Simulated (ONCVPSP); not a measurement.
# Be: generating and testing an ONCV potential

Task: generate the file, and judge it by its errors in other configurations, its logarithmic derivatives, its ghosts and its cutoff.

The numbers are computed with ONCVPSP 4.0.1.1 (patched build) (PBEsol, scalar-relativistic, spin-unpolarised reference atom).

## (1) Starting point

The settings as typed:

```
element                 : beryllium (Be, Z = 4)
type                    : optimised norm-conserving Vanderbilt (ONCV)
frozen core             : none
valence charge          : 4
reference configuration : 1s2 2s1.5 (charge +0.5)
partial waves           : 1s+2s: rc 0.90 bohr, ncon 5, nbas 8, qcut 13.4 1/bohr, 2 projectors; p scattering state at 0.07 Ha: rc 0.85 bohr, ncon 4, nbas 7, qcut 10.6 1/bohr, 2 projectors, debl 2.9 Ha; d scattering state at 0.29 Ha: rc 0.90 bohr, ncon 4, nbas 9, qcut 12.6 1/bohr, 3 projectors, debl 2 Ha
local potential         : polynomial inside 0.80 bohr (lpopt 5, dvloc0 0 Ha)
core correction         : not asked for
```

An earlier all-electron run gives the scale for the radii.

All-electron outer shells of the reference configuration (PBEsol, scalar-relativistic, ld1.x):

| shell | level (eV) | outermost node (bohr) | outermost maximum (bohr) |
| --- | --- | --- | --- |
| 1s | -110.80 | – | 0.27 |
| 2s | -9.41 | 0.59 | 1.97 |
| 2p | -5.59 | – | 2.09 |

## (2) Generation

Contents of Be.dat:

```
# ATOM AND REFERENCE CONFIGURATION
# atsym  z   nc   nv     iexc    psfile
  Be 4.00    0    2  -116133      upf
#
#   n    l    f
    1    0    2.00
    2    0    1.50
#
# PSEUDOPOTENTIAL AND OPTIMIZATION
# lmax
    2
#
#   l,   rc,      ep,       ncon, nbas, qcut
    0    0.90    0.00    5    8   13.40
    1    0.85    0.07    4    7   10.60
    2    0.90    0.29    4    9   12.60
#
# LOCAL POTENTIAL
# lloc, lpopt,  rc(5),   dvloc0
    4    5    0.80    0.00
#
# VANDERBILT-KLEINMAN-BYLANDER PROJECTORs
# l, nproj, debl
    0    2    3.90
    1    2    2.90
    2    3    2.00
#
# MODEL CORE CHARGE
# icmod, fcfact, rcfact
    0    0.00    0.00
#
# LOG DERIVATIVE ANALYSIS
# epsh1, epsh2, depsh
   -6.00    5.00    0.04
#
# OUTPUT GRID
# rlmax, drl
    6.00    0.01
#
# TEST CONFIGURATIONS
# ncnf
    4
# nvcnf
#   n    l    f
    2
    1    0    2.00
    2    0    2.00
#
    2
    1    0    2.00
    2    0    1.00
#
    2
    1    0    2.00
    2    0    0.00
#
    3
    1    0    2.00
    2    0    0.00
    2    1    2.00
#
```

Command:

```sh
$ oncvpsp.x < Be.dat > Be.out
```

The output, Be.out (without the consistency checks and plot data):

```text
ONCVPSP  (Optimized Norm-Conservinng Vanderbilt PSeudopotential)
scalar-relativistic version 4.0.1.1, modified

#   n    l    f        energy (Ha)
    1    0    2.00    -4.0719652E+00
    2    0    1.50    -3.4566437E-01

Reference configufation results
  iterations    23
  all-electron total energy (Ha)   -1.43984237D+01

Begin loop to  construct optimized pseudo wave functions
and semi-local pseudopoentials for all angular momenta

Calculating optimized projector #   1

 for l=   0

    Fraction of norm inside rc  0.948213
    Optimizing pswf for qcut=  13.40 a_B^-1,  ecut=  89.74 Ha
    Residual kinetic energy error=  7.94D-05 Ha

    Energy error per electron        Cutoff
         Ha          eV             Ha
         0.01000     0.27211       60.94
         0.00100     0.02721       75.39
         0.00010     0.00272       88.59
         0.00001     0.00027      193.41

Calculating optimized projector #   2

 for l=   0

    Fraction of norm inside rc  0.030295
    Optimizing pswf for qcut=  13.40 a_B^-1,  ecut=  89.74 Ha
    Residual kinetic energy error=  2.11D-05 Ha

    Energy error per electron        Cutoff
         Ha          eV             Ha
         0.01000     0.27211       40.94
         0.00100     0.02721       62.52
         0.00010     0.00272       79.28
         0.00001     0.00027       97.73

   Wellstate for l =  1  n =  3
     eigenvalue =   0.0700
     asymptotic potential =   0.5700
     half-point radius = 10.9705

   Wellstate for l =  1  n =  4
     eigenvalue =   2.9700
     asymptotic potential =   3.4700
     half-point radius =  2.8034

Calculating optimized projector #   1

 for l=   1

    Fraction of norm inside rc  0.017931
    Optimizing pswf for qcut=  10.60 a_B^-1,  ecut=  56.22 Ha
    Residual kinetic energy error=  6.83D-06 Ha

    Energy error per electron        Cutoff
         Ha          eV             Ha
         0.01000     0.27211        6.58
         0.00100     0.02721       19.37
         0.00010     0.00272       35.48
         0.00001     0.00027       52.87

Calculating optimized projector #   2

 for l=   1

    Fraction of norm inside rc  0.074859
    Optimizing pswf for qcut=  10.60 a_B^-1,  ecut=  56.22 Ha
    Residual kinetic energy error=  6.72D-05 Ha

    Energy error per electron        Cutoff
         Ha          eV             Ha
         0.01000     0.27211       20.86
         0.00100     0.02721       37.71
         0.00010     0.00272       53.61
         0.00001     0.00027       93.05

   Wellstate for l =  2  n =  3
     eigenvalue =   0.2900
     asymptotic potential =   0.7900
     half-point radius =  4.9104

   Wellstate for l =  2  n =  4
     eigenvalue =   2.2900
     asymptotic potential =   2.7900
     half-point radius =  2.9152

   Wellstate for l =  2  n =  5
     eigenvalue =   4.2900
     asymptotic potential =   4.7900
     half-point radius =  2.9055

Calculating optimized projector #   1

 for l=   2

    Fraction of norm inside rc  0.001322
    Optimizing pswf for qcut=  12.61 a_B^-1,  ecut=  79.46 Ha
    Residual kinetic energy error=  4.42D-08 Ha

    Energy error per electron        Cutoff
         Ha          eV             Ha
         0.01000     0.27211        2.12
         0.00100     0.02721        4.53
         0.00010     0.00272       11.29
         0.00001     0.00027       23.72

Calculating optimized projector #   2

 for l=   2

    Fraction of norm inside rc  0.018631
    Optimizing pswf for qcut=  12.61 a_B^-1,  ecut=  79.46 Ha
    Residual kinetic energy error=  4.90D-07 Ha

    Energy error per electron        Cutoff
         Ha          eV             Ha
         0.01000     0.27211        7.31
         0.00100     0.02721       16.25
         0.00010     0.00272       29.09
         0.00001     0.00027       43.88

Calculating optimized projector #   3

 for l=   2

    Fraction of norm inside rc  0.032591
    Optimizing pswf for qcut=  12.61 a_B^-1,  ecut=  79.46 Ha
    Residual kinetic energy error=  7.75D-07 Ha

    Energy error per electron        Cutoff
         Ha          eV             Ha
         0.01000     0.27211       10.94
         0.00100     0.02721       22.52
         0.00010     0.00272       36.49
         0.00001     0.00027       54.91

Construct Vanderbilt / Kleinmman-Bylander projectors

B matrix Hermiticity error, ll=   0
   1   2    1.6063E-04

  Orthonormal projector coefficients -1.1900E+01 -3.2288E+00

B matrix Hermiticity error, ll=   1
   1   2    2.3769E-05

  Orthonormal projector coefficients -4.4568E+00 -1.2948E+00

B matrix Hermiticity error, ll=   2
   1   2    1.6711E-06
   1   3   -5.6923E-06
   2   3    1.3221E-05

  Orthonormal projector coefficients -2.7976E+02 -2.4398E+00 -4.0412E-01

Pseudoatom total energy  -14.153811

Diagnostic tests using Vanderbilt-Kleinman-Bylander pseudopotentials
  1 or more projectors used as specified by nproj input data

   l    rcore       rmatch      e in        delta e   norm test  slope test

   0   0.9004558   0.9277956  -4.0719652   0.0000029   1.0001160   1.0000993
   0   0.9004558   0.9277956  -0.3456644   0.0000040   1.0000282   1.0000248

   1   0.8532584   0.8791652   0.0700000   0.0000038   1.0000813   1.0000813
   1   0.8532584   0.8791652   2.9700000   0.0000245   1.0001490   1.0001490

   2   0.9004558   0.9277956   0.2900000  -0.0019377   1.0000934   1.0000934
   2   0.9004558   0.9277956   2.2900000  -0.0020118   1.0001309   1.0001309
   2   0.9004558   0.9277956   4.2900000  -0.0020517   1.0001867   1.0001867

 Testing for bound ghosts
   n   l    E NL Schr. Eq   E Basis Diag.   E Cutoff

   1   0       -4.071962       -4.071892    324.57
   2   0       -0.345660        0.115088    324.57

   2   1       -0.205375        0.277132    301.87

 Testing for highly-localized positive-energy ghosts
       l    <radius>/rc     E Basis Diag.   E Cutoff

       2        0.769024      155.282368    678.41  WARNING - GHOST(+)

Test configuration 0

   n   l     f        eae           eps        diff
   1   0  2.0000   -4.07196523   -4.07196234    2.89D-06
   2   0  1.5000   -0.34566437   -0.34566036    4.01D-06

    Total energies and differences
      AE_ref= -1.43984237D+01  AE_tst= -1.43984237D+01  dif=  0.00D+00
      PS_ref= -1.41538110D+01  PS_tst= -1.41538110D+01  dif= -7.11D-15
      PSP excitation error=  7.11D-15

Test configuration 1

   n   l     f        eae           eps        diff
   1   0  2.0000   -3.87537489   -3.87595608   -5.81D-04
   2   0  2.0000   -0.20371151   -0.20371609   -4.58D-06

    Total energies and differences
      AE_ref= -1.43984237D+01  AE_tst= -1.45351781D+01  dif= -1.37D-01
      PS_ref= -1.41538110D+01  PS_tst= -1.42905673D+01  dif= -1.37D-01
      PSP excitation error=  1.89D-06

Test configuration 2

   n   l     f        eae           eps        diff
   1   0  2.0000   -4.29861932   -4.29768603    9.33D-04
   2   0  1.0000   -0.49894035   -0.49890623    3.41D-05

    Total energies and differences
      AE_ref= -1.43984237D+01  AE_tst= -1.41876154D+01  dif=  2.11D-01
      PS_ref= -1.41538110D+01  PS_tst= -1.39430098D+01  dif=  2.11D-01
      PSP excitation error=  7.07D-06

Test configuration 3

   n   l     f        eae           eps        diff
   1   0  2.0000   -4.82856080   -4.82463420    3.93D-03

    Total energies and differences
      AE_ref= -1.43984237D+01  AE_tst= -1.35362135D+01  dif=  8.62D-01
      PS_ref= -1.41538110D+01  PS_tst= -1.32917086D+01  dif=  8.62D-01
      PSP excitation error=  1.08D-04

Test configuration 4

   n   l     f        eae           eps        diff
   1   0  2.0000   -3.97322326   -3.96872607    4.50D-03
   2   1  2.0000   -0.10694245   -0.10694038    2.08D-06

    Total energies and differences
      AE_ref= -1.43984237D+01  AE_tst= -1.42701580D+01  dif=  1.28D-01
      PS_ref= -1.41538110D+01  PS_tst= -1.40256581D+01  dif=  1.28D-01
      PSP excitation error=  1.13D-04
```

Wall time 7.2 s (1 thread of Neoverse-N1, shared host).

Partial waves on a coarse radial grid (AE all-electron, PS pseudo):

```
r (bohr)   1s AE   1s PS
   0.045  0.5488  0.3431
   0.090  0.9198  0.6639
   0.135  1.1573  0.9427
   0.180  1.2969  1.1651
   0.225  1.3659  1.3235
   0.270  1.3839  1.4165
   0.315  1.3659  1.4488
   0.360  1.3228  1.4295
   0.405  1.2631  1.3707
   0.450  1.1930  1.2859
   0.495  1.1170  1.1873
   0.540  1.0384  1.0852
   0.585  0.9597  0.9869
   0.630  0.8826  0.8961
   0.675  0.8084  0.8138
   0.720  0.7378  0.7395
   0.765  0.6714  0.6717
   0.810  0.6093  0.6092
   0.855  0.5516  0.5515
   0.900  0.4984  0.4983
   0.945  0.4494  0.4494
   0.990  0.4046  0.4046
   1.035  0.3637  0.3637
   1.080  0.3267  0.3266
   1.125  0.2930  0.2930
   1.170  0.2627  0.2627
```

## (3) The configuration tests of the same run

Excitation and ionisation energies from 1s2 2s1.5, with the error of the potential.

| valence configuration | charge | ΔE all-electron (eV) | error AE − PS (meV) |
| --- | --- | --- | --- |
| 1s2 2s2 | 0 | -3.721 | +0.1 |
| 1s2 2s1 | +1 | 5.736 | +0.2 |
| 1s2 2s0 | +2 | 23.462 | +2.9 |
| 1s2 2s0 2p2 | 0 | 3.490 | +3.1 |

## (4) Scattering by logarithmic derivatives

Taken from the files of the generation run. The phase is arctan(r·R′/R) of the radial function R, unwrapped, with energies in Ha. A pole is an energy at which the radial function vanishes at the test radius. The pseudo phase is shifted by a multiple of π to meet the all-electron one at the reference energy. Levels narrower than the energy grid can be missing from the poles. The last column is the largest difference on the grid between −0.5 and +0.5 Ha.

| channel | radius (bohr) | reference (Ha) | poles AE | poles PS | window around the reference with phases within 0.05 rad (Ha) | largest difference near zero (rad) |
| --- | --- | --- | --- | --- | --- | --- |
| s | 0.91 | -0.35 | -3.41 | -3.41 | the whole range | 0.000 |
| p | 0.86 | 0.07 | none | none | the whole range | 0.000 |
| d | 0.91 | 0.29 | none | none | the whole range | 0.000 |

Phases (rad) along the scan:

| E (Ha) | d AE | d PS | s AE | s PS |
| --- | --- | --- | --- | --- |
| -5.96 | 1.226 | 1.226 | 0.712 | 0.712 |
| -5.40 | 1.213 | 1.213 | 0.367 | 0.367 |
| -4.84 | 1.197 | 1.197 | -0.351 | -0.351 |
| -4.28 | 1.181 | 1.180 | -1.088 | -1.088 |
| -3.72 | 1.161 | 1.161 | -1.454 | -1.454 |
| -3.16 | 1.140 | 1.140 | -1.643 | -1.643 |
| -2.60 | 1.116 | 1.116 | -1.766 | -1.766 |
| -2.04 | 1.088 | 1.087 | -1.864 | -1.864 |
| -1.48 | 1.055 | 1.055 | -1.955 | -1.955 |
| -0.92 | 1.017 | 1.017 | -2.049 | -2.049 |
| -0.36 | 0.972 | 0.972 | -2.156 | -2.156 |
| 0.20 | 0.918 | 0.917 | -2.287 | -2.287 |
| 0.76 | 0.852 | 0.851 | -2.455 | -2.455 |
| 1.32 | 0.770 | 0.770 | -2.673 | -2.673 |
| 1.88 | 0.669 | 0.668 | -2.948 | -2.948 |
| 2.44 | 0.542 | 0.541 | -3.259 | -3.258 |
| 3.00 | 0.383 | 0.383 | -3.557 | -3.556 |
| 3.56 | 0.191 | 0.191 | -3.804 | -3.802 |
| 4.12 | -0.029 | -0.029 | -3.992 | -3.990 |
| 4.68 | -0.259 | -0.260 | -4.132 | -4.131 |

## (5) Plane-wave cutoff and ghosts

From the same output: the cutoffs (Ha) at which the residual kinetic energy of the hardest occupied pseudo-wave falls to 1 and 0.1 mHa per electron are 75 Ha and 89 Ha.

The program's own ghost test: no bound ghost flagged; GHOST(+) flagged for d at 4225.4 eV.

Cutoff (Ha) at which the first wave of each channel reaches a given error (Ha per electron):

```
  error      s     p     d
1.0e-02   60.9   6.6   2.1
3.2e-03   68.6  12.3   3.0
1.0e-03   75.4  19.4   4.5
3.2e-04   81.4  27.2   7.1
1.0e-04   88.6  35.5  11.3
3.2e-05  128.0  44.1  17.4
1.0e-05  193.4  52.9  23.7
```

## (6) Results

```
                                                quantity                      value
  cutoffs for 1 and 0.1 mHa per electron, occupied waves            75 Ha and 89 Ha
                                            bound ghosts                 none found
                                          GHOST(+) flags               d at 4225 eV
                            largest test error (AE − PS)  +3.1 meV, for 1s2 2s0 2p2
largest phase difference near zero energy, channels read                  0.000 rad
```

What this shows: The worst unpolarised test, 1s2 2s0 2p2, is off by 3.1 meV on 3.5 eV; by total energies transferability rates as very good. The potential is very hard: the looser tolerance needs 75 Ha. At the looser tolerance the 1s wave is the slowest; 2s needs 63 Ha. It is free of bound ghosts as far as tested. Near zero energy the phases of the channels with partial waves agree within 0.001 rad. The program also flags highly localised states, GHOST(+) (d).
